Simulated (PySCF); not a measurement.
# GeSe (Germanium monoselenide): PBE/STO-6G

What is the vertical ionisation energy of GeSe (Germanium monoselenide) at PBE/STO-6G? The job is set up through a Python script.

The results are computed with PySCF 2.14.0.

19 further runs of the same task are left out: 11 that didn't finish, 8 set aside as unsound or not needed.

### 1 The system as given

GeSe: 2 atoms, total charge 0, spin state singlet. As SMILES, `[Ge-]#[Se+]`. The bond length is the measured one.

Bond lengths: Ge1–Se2 2.135 Å.

### 2 The energy at PBE/STO-6G

File calc.py:

```python
# Germanium monoselenide
from pyscf import gto, dft

system = gto.M(
    atom=[
    ('Ge', (0.000000, 0.000000, 0.000000)),
    ('Se', (0.000000, 0.000000, 2.134629)),
],
    basis='sto-6g',
    spin=0,
    charge=0,
    max_memory=1860,
    verbose=3,
)

calc0 = dft.RKS(system, xc='pbe')
calc0.grids.level = 5
calc0.conv_tol = 1e-10
calc0.kernel()
if not calc0.converged:
    calc0 = calc0.newton().run(calc0.mo_coeff, calc0.mo_occ)

e_final = calc0.e_tot
print('E(%s) = %.9f' % ('PBE', e_final))
```

Run with:

```console
$ OMP_NUM_THREADS=1 python calc.py
```

The log of the run:

```text
converged SCF energy = -4453.90783540661
E(PBE) = -4453.907835407
```

Run time: 5.7 s. Hardware: 1 thread of Arm Neoverse V1, shared host; peak memory 0.24 GiB.

### 3 The doublet cation at the same level

File mol.xyz:

```xyz
2

Ge     0.000000     0.000000     0.000000
Se     0.000000     0.000000     2.134629
```

File job.py:

```python
from pyscf import gto, dft

mol = gto.M(
    atom='mol.xyz',
    max_memory=1860,
    basis='sto-6g',
    verbose=3,
    charge=1,
    spin=1,
)

ks = dft.UKS(mol)
ks.xc = 'pbe'
ks.grids.level = 5
ks.conv_tol = 1e-10
ks.kernel()
if not ks.converged:
    ks = ks.newton().run(ks.mo_coeff, ks.mo_occ)

energy = ks.e_tot
print('E = %.10f Eh' % energy)
```

Run with:

```console
$ OMP_NUM_THREADS=1 python job.py
```

The log of the run:

```text
WARN: HOMO -0.607200895754517 >= LUMO -0.607200895754521

WARN: HOMO -0.282627102942508 >= LUMO -0.282626984930037

converged SCF energy = -4453.64229303453  <S^2> = 0.7553631  2S+1 = 2.0053559
E = -4453.6422930345 Eh
```

Run time: 9.6 s. Hardware: 1 thread of Arm Neoverse V1, shared host; peak memory 0.24 GiB.

### 4 Summary of results

Level: PBE/STO-6G.

| quantity | value |
| --- | --- |
| singlet GeSe: total energy | -4453.90784 Eh |
| singlet GeSe: dipole moment | 1.04 D |
| singlet GeSe: HOMO energy | -1.12 eV |
| singlet GeSe: LUMO energy | -0.08 eV |
| singlet GeSe: HOMO–LUMO gap | 1.04 eV |
| doublet cation: total energy | -4453.64229 Eh |
| doublet cation: HOMO energy (highest over α and β) | -12.08 eV |
| doublet cation: LUMO energy (lowest over α and β) | -11.68 eV |
| doublet cation: ⟨S²⟩ | 0.755 |
| vertical ionisation energy (to the doublet cation) | 7.226 eV |

**Reading.** The vertical ionisation energy comes to 7.23 eV (167 kcal/mol). −ε(HOMO) before ionisation, 1.12 eV, is 6.11 eV below this ionisation energy. In a minimal basis such a difference can be off by several eV, whatever the method.
